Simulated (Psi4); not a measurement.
# B2PLYP/def2-SVP (Cholesky decomposition, core potential, density fitting for correlation, cholesky tolerance 1e-05, sweep point 7) run of InH5S (In(H2S)H3)

Aim: the vertical ionisation energy of InH5S (In(H2S)H3) at B2PLYP/def2-SVP (Cholesky decomposition, core potential, density fitting for correlation, cholesky tolerance 1e-05, sweep point 7), from 2 runs. 

The calculation is run with Psi4 1.11.

2 further runs of the same task are left out: 2 set aside as unsound or not needed.

**1. The structure to begin with**

InH5S: 7 atoms, total charge 0, spin state singlet. As SMILES, `[H][In]([H])([H])<-[SH2]`. The shape comes from GFN2-xTB, which is rough for such elements, and wasn't checked as a minimum.

Bond lengths: In1–S2 2.712 Å, S2–H3 1.332 Å, S2–H4 1.332 Å, In1–H5 1.691 Å, In1–H6 1.705 Å, In1–H7 1.691 Å. Angles: In1–S2–H3 91.0°, In1–S2–H4 90.7°, S2–In1–H5 98.1°, S2–In1–H6 91.1°, S2–In1–H7 97.7°, H3–S2–H4 92.4°, H5–In1–H6 118.3°, H5–In1–H7 120.5°, H6–In1–H7 118.3°.

**2. A single-point energy at B2PLYP/def2-SVP (Cholesky decomposition, core potential, density fitting for correlation, cholesky tolerance 1e-05, sweep point 7)**

Input file h5ins.dat:

```
memory 1.6 GB

molecule system {
  0 1
  In     0.25620907    -0.42464036    -2.07900109
  S      0.27888578    -0.48760603     3.04640859
  H      0.96207847     1.93458822     3.11591272
  H     -2.17095517     0.09021553     3.09423756
  H      3.41634137    -0.34243727    -2.54052890
  H     -1.36230356     2.36066477    -2.10215024
  H     -1.38027486    -3.13078486    -2.53487862
  units au
  symmetry c1
}

set {
  basis                def2-SVP
  reference            rks
  puream               true
  scf_type             cd
  dft_radial_points    99
  dft_spherical_points 590
  num_frozen_docc      9
  cholesky_tolerance   1e-05
}

energy("b2plyp")
```

Command:

```bash
$ psi4 -i h5ins.dat -o h5ins.out -n 1
```

h5ins.out (excerpt; [...] marks lines left out):

```text
[...]
    !!!  WARNING: ECP capability is in beta. Please check occupations closely.  !!!
[...]
  Running in c1 symmetry.
[...]
  Nuclear repulsion =  114.580463974920491
[...]
  Multiplicity = 1
[...]
  Nalpha       = 21
  Nbeta        = 21
[...]
    Number of basis functions: 69
[...]
   @RKS iter   1:  -590.58288655915260   -1.02325e+00   4.08306e-03 DIIS/ADIIS
[...]
   @RKS iter   7:  -590.63857954041669   -4.72437e-09   3.03147e-07 DIIS
[...]
    Orbital Energies [Eh]
    ---------------------
    Doubly Occupied:
       1A    -90.197125     2A     -8.426276     3A     -6.277791
       4A     -6.275479     5A     -6.271857     6A     -4.940463
       7A     -3.286995     8A     -3.278294     9A     -3.278249
      10A     -0.905272    11A     -0.849900    12A     -0.845257
      13A     -0.844687    14A     -0.842080    15A     -0.841479
      16A     -0.556948    17A     -0.494687    18A     -0.466407
      19A     -0.362438    20A     -0.319091    21A     -0.315338
[...]
  @RKS Final Energy:  -590.63857954041669
   => Energetics <=
    Nuclear Repulsion Energy =            114.5804639749204910
    One-Electron Energy =               -1115.6499492462894523
    Two-Electron Energy =                 431.6071665533448822
    DFT Exchange-Correlation Energy =     -21.1762608223925852
    Empirical Dispersion Energy =           0.0000000000000000
    VV10 Nonlocal Energy =                  0.0000000000000000
    Total Energy =                       -590.6385795404166856
[...]
 Multipole Moments:
 ------------------------------------------------------------------------------------
     Multipole            Electronic (a.u.)      Nuclear  (a.u.)        Total (a.u.)
 ------------------------------------------------------------------------------------
 L = 1.  Multiply by 2.5417464519 to convert [e a0] to [Debye]
 Dipole X            :          0.9188635           -1.1477356           -0.2288721
 Dipole Y            :         -1.3537936            1.7387936            0.3850000
 Dipole Z            :        -42.2626845           43.5021359            1.2394514
 Magnitude           :                                                    1.3178950
[...]
```

Run time: 9 s. Hardware: 1 thread of Intel Xeon Platinum 8488C (Sapphire Rapids), shared host; peak memory 0.9 GiB.

**3. The doublet cation, same level**

Input file input.in:

```
memory 1600 mb

molecule molecule1 {
  1 2
  In     0.25620907    -0.42464036    -2.07900109
  S      0.27888578    -0.48760603     3.04640859
  H      0.96207847     1.93458822     3.11591272
  H     -2.17095517     0.09021553     3.09423756
  H      3.41634137    -0.34243727    -2.54052890
  H     -1.36230356     2.36066477    -2.10215024
  H     -1.38027486    -3.13078486    -2.53487862
  units au
  symmetry c1
}

set {
  basis                def2-SVP
  reference            uks
  puream               true
  scf_type             cd
  dft_radial_points    99
  dft_spherical_points 590
  num_frozen_docc      9
  cholesky_tolerance   1e-05
  maxiter              150
}

energy_value, wavefunction = energy("b2plyp", return_wfn=True)
```

Command:

```bash
$ psi4 -n 1 input.in input.out
```

input.out (excerpt; [...] marks lines left out):

```text
[...]
    !!!  WARNING: ECP capability is in beta. Please check occupations closely.  !!!
[...]
  Running in c1 symmetry.
[...]
  Nuclear repulsion =  114.580463974920491
[...]
  Multiplicity = 2
[...]
  Nalpha       = 21
  Nbeta        = 20
[...]
    Number of basis functions: 69
[...]
   @UKS iter   1:  -590.21650220363006   -6.56868e-01   3.49663e-03 ADIIS/DIIS
[...]
   @UKS iter  20:  -590.28435232092306    5.74185e-07   9.06491e-07 DIIS
[...]
   @S^2 Observed:                7.672594960E-01
[...]
    Orbital Energies [Eh]
    ---------------------
    Alpha Occupied:
       1A    -90.380035     2A     -8.608629     3A     -6.459584
       4A     -6.457507     5A     -6.454935     6A     -5.199910
       7A     -3.546678     8A     -3.540525     9A     -3.534548
      10A     -1.121340    11A     -1.106390    12A     -1.105928
      13A     -1.103909    14A     -1.094336    15A     -1.075159
      16A     -0.770131    17A     -0.730501    18A     -0.660809
      19A     -0.618874    20A     -0.556565    21A     -0.554027
    Alpha Virtual:
      22A     -0.170500    23A     -0.122892    24A     -0.111899
      25A     -0.104355    26A     -0.084037    27A     -0.077179
[...]
  @UKS Final Energy:  -590.28435232092306
   => Energetics <=
    Nuclear Repulsion Energy =            114.5804639749204910
    One-Electron Energy =               -1106.2127145109107005
    Two-Electron Energy =                 422.3863021055856848
    DFT Exchange-Correlation Energy =     -21.0384038905186124
    Empirical Dispersion Energy =           0.0000000000000000
    VV10 Nonlocal Energy =                  0.0000000000000000
    Total Energy =                       -590.2843523209230625
[...]
 Multipole Moments:
 ------------------------------------------------------------------------------------
     Multipole            Electronic (a.u.)      Nuclear  (a.u.)        Total (a.u.)
 ------------------------------------------------------------------------------------
 L = 1.  Multiply by 2.5417464519 to convert [e a0] to [Debye]
 Dipole X            :          0.4990076           -1.1477356           -0.6487280
 Dipole Y            :         -0.6730967            1.7387936            1.0656969
 Dipole Z            :        -42.8667075           43.5021359            0.6354283
 Magnitude           :                                                    1.4001168
[...]
```

It took 23 s on 1 thread of Intel Xeon Platinum 8488C (Sapphire Rapids), shared host; peak memory 0.9 GiB.

**4. Summary of results**

Level: B2PLYP/def2-SVP (Cholesky decomposition, core potential, density fitting for correlation, cholesky tolerance 1e-05, sweep point 7), 9 core orbitals frozen.

```
                                                                quantity          value
                                             singlet InH5S: total energy  -590.72393 Eh
                        singlet InH5S: HOMO energy (SCF part's orbitals)       -8.58 eV
                        singlet InH5S: LUMO energy (SCF part's orbitals)        0.66 eV
                      singlet InH5S: HOMO–LUMO gap (SCF part's orbitals)        9.24 eV
                                            doublet cation: total energy  -590.36519 Eh
doublet cation: HOMO energy (SCF part's orbitals) (highest over α and β)      -14.26 eV
 doublet cation: LUMO energy (SCF part's orbitals) (lowest over α and β)      -10.72 eV
                                                    doublet cation: ⟨S²⟩          0.767
                      vertical ionisation energy (to the doublet cation)       9.762 eV
```

The vertical ionisation energy comes to 9.76 eV (225 kcal/mol). The negative HOMO energy of the first species, 8.58 eV, lies 1.18 eV below that difference.
